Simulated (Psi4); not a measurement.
**SnH3OF (SMILES [OH][SnH2][F]) at wB97M-V/def2-SVP (core potential, sweep point 3)**

What is the vertical electron affinity of SnH3OF at wB97M-V/def2-SVP (core potential, sweep point 3)? 

Program for the calculation: Psi4 1.11.

4 further runs of the same task are left out: 4 set aside as unsound or not needed.

### 1 The molecule

SnH3OF: 6 atoms, total charge 0, spin state singlet. As SMILES, `[OH][SnH2][F]`. The shape is that of a PBE0-D4/def2-TZVP optimisation. This is one conformer, not always the lowest.

Bond lengths: O1–Sn2 1.948 Å, Sn2–F3 1.922 Å, O1–H4 0.960 Å, Sn2–H5 1.701 Å, Sn2–H6 1.692 Å. Angles: O1–Sn2–F3 105.3°, O1–Sn2–H5 111.8°, O1–Sn2–H6 106.0°, F3–Sn2–H5 104.3°, F3–Sn2–H6 107.5°, Sn2–O1–H4 114.0°, H5–Sn2–H6 120.8°.

### 2 A single-point energy at wB97M-V/def2-SVP (core potential, sweep point 3)

Contents of job.in:

```
memory 1600 MB

molecule {
  O     -1.414400    -0.333000    -0.425000
  Sn     0.302300     0.255900     0.283700
  F      1.409100    -1.315100     0.302100
  H     -1.368600    -0.685700    -1.316700
  H      1.096100     1.317100    -0.782100
  H      0.017500     0.696700     1.891900
  symmetry c1
}

set globals {
  reference            rks
  puream               true
  scf_type             pk
  dft_radial_points    35
  dft_spherical_points 110
}

E, wfn = energy("wb97m-v/def2-SVP", return_wfn=True)
```

Launch:

```console
$ psi4 -i job.in -o job.out -n 1
```

job.out:

```text
[...]
    !!!  WARNING: ECP capability is in beta. Please check occupations closely.  !!!
[...]
  Running in c1 symmetry.
[...]
  Nuclear repulsion =  145.590402924990826
[...]
  Multiplicity = 1
[...]
  Nalpha       = 21
  Nbeta        = 21
[...]
    Number of basis functions: 69
[...]
   @RKS iter   1:  -390.74001012917779   -1.91182e+00   1.03543e-02 ADIIS/DIIS
[...]
   @RKS iter   9:  -390.93656460318039   -1.36563e-08   2.03785e-07 DIIS
[...]
    Orbital Energies [Eh]
    ---------------------
    Doubly Occupied:
       1A    -24.847470     2A    -19.335326     3A     -5.287821
       4A     -3.620499     5A     -3.618951     6A     -3.617042
       7A     -1.246678     8A     -1.192840     9A     -1.178280
      10A     -1.175789    11A     -1.174890    12A     -1.151610
      13A     -1.067043    14A     -0.654327    15A     -0.560399
      16A     -0.497473    17A     -0.494375    18A     -0.476207
      19A     -0.440694    20A     -0.426038    21A     -0.407047
[...]
  @RKS Final Energy:  -390.93656460318039
   => Energetics <=
    Nuclear Repulsion Energy =            145.5904029249908262
    One-Electron Energy =                -911.5509057533038231
    Two-Electron Energy =                 402.0513678553146519
    DFT Exchange-Correlation Energy =     -27.1932925198672955
    Empirical Dispersion Energy =           0.0000000000000000
    VV10 Nonlocal Energy =                  0.1658628896852397
    Total Energy =                       -390.9365646031803863
[...]
 Multipole Moments:
 ------------------------------------------------------------------------------------
     Multipole            Electronic (a.u.)      Nuclear  (a.u.)        Total (a.u.)
 ------------------------------------------------------------------------------------
 L = 1.  Multiply by 2.5417464519 to convert [e a0] to [Debye]
 Dipole X            :          5.5051541           -5.5037722            0.0013819
 Dipole Y            :         15.9896478          -15.1119238            0.8777240
 Dipole Z            :          6.0492855           -6.3430160           -0.2937305
 Magnitude           :                                                    0.9255695
[...]
```

It took 31 s on 1 thread of AMD EPYC 9R45 (Zen 5), shared host; peak memory 0.36 GiB.

### 3 The doublet anion at the same level

Contents of fh3osn.in:

```
memory 1600 mb

molecule mol {
  -1 2
  O     -1.414400    -0.333000    -0.425000
  Sn     0.302300     0.255900     0.283700
  F      1.409100    -1.315100     0.302100
  H     -1.368600    -0.685700    -1.316700
  H      1.096100     1.317100    -0.782100
  H      0.017500     0.696700     1.891900
  symmetry c1
}

set {
  basis                def2-SVP
  reference            uks
  puream               true
  scf_type             pk
  dft_radial_points    35
  dft_spherical_points 110
  maxiter              150
}

energy('wb97m-v')
print_variables()
```

Launch:

```console
$ psi4 -n 1 fh3osn.in fh3osn.out
```

fh3osn.out:

```text
[...]
    !!!  WARNING: ECP capability is in beta. Please check occupations closely.  !!!
[...]
  Running in c1 symmetry.
[...]
  Nuclear repulsion =  145.590402924990826
[...]
  Multiplicity = 2
[...]
  Nalpha       = 22
  Nbeta        = 21
[...]
    Number of basis functions: 69
[...]
   @UKS iter   1:  -390.58655778841387   -1.75837e+00   1.19209e-02 DIIS/ADIIS
[...]
   @UKS iter  29:  -390.86459202635820   -3.44344e-07   5.92401e-07 DIIS
[...]
   @S^2 Observed:                7.516835327E-01
[...]
    Orbital Energies [Eh]
    ---------------------
    Alpha Occupied:
       1A    -24.641445     2A    -19.084203     3A     -5.042621
       4A     -3.374805     5A     -3.373020     6A     -3.372531
       7A     -1.034033     8A     -0.947430     9A     -0.935279
      10A     -0.931269    11A     -0.929903    12A     -0.917265
      13A     -0.827962    14A     -0.429943    15A     -0.334406
      16A     -0.291853    17A     -0.291546    18A     -0.269930
      19A     -0.227610    20A     -0.203695    21A     -0.174903
      22A      0.075469
    Alpha Virtual:
      23A      0.263843    24A      0.281357    25A      0.344246
[...]
  @UKS Final Energy:  -390.86459202635820
   => Energetics <=
    Nuclear Repulsion Energy =            145.5904029249908262
    One-Electron Energy =                -921.1953400099513374
    Two-Electron Energy =                 411.8828296560115518
    DFT Exchange-Correlation Energy =     -27.3099986480499410
    Empirical Dispersion Energy =           0.0000000000000000
    VV10 Nonlocal Energy =                  0.1675140506406862
    Total Energy =                       -390.8645920263581957
[...]
 Multipole Moments:
 ------------------------------------------------------------------------------------
     Multipole            Electronic (a.u.)      Nuclear  (a.u.)        Total (a.u.)
 ------------------------------------------------------------------------------------
 L = 1.  Multiply by 2.5417464519 to convert [e a0] to [Debye]
 Dipole X            :          6.0819688           -5.5037722            0.5781965
 Dipole Y            :         15.4951739          -15.1119238            0.3832501
 Dipole Z            :          6.5256486           -6.3430160            0.1826325
 Magnitude           :                                                    0.7173189
[...]
```

Wall time 95 s (1 thread of AMD EPYC 9R45 (Zen 5), shared host); peak memory 0.37 GiB.

### 4 What came out

Level: wB97M-V/def2-SVP (core potential, sweep point 3).

| quantity | value |
| --- | --- |
| singlet SnH3OF: total energy | -390.93656 Eh |
| singlet SnH3OF: dipole moment | 2.35 D |
| singlet SnH3OF: HOMO energy | -11.08 eV |
| singlet SnH3OF: LUMO energy | 1.73 eV |
| singlet SnH3OF: HOMO–LUMO gap | 12.81 eV |
| doublet anion: total energy | -390.86459 Eh |
| doublet anion: HOMO energy (highest over α and β) | 2.05 eV |
| doublet anion: LUMO energy (lowest over α and β) | 7.16 eV |
| doublet anion: ⟨S²⟩ | 0.752 |
| vertical electron affinity (to the doublet anion) | -1.958 eV |

**Reading.** The anion lies 1.96 eV (189 kJ/mol) above the neutral: the electron isn't bound at this level, and such a value depends on the basis. Without diffuse functions anions come out too high. The HOMO (doublet anion) lies at positive energy, 2.05 eV; only total energies tell whether the electron is bound.
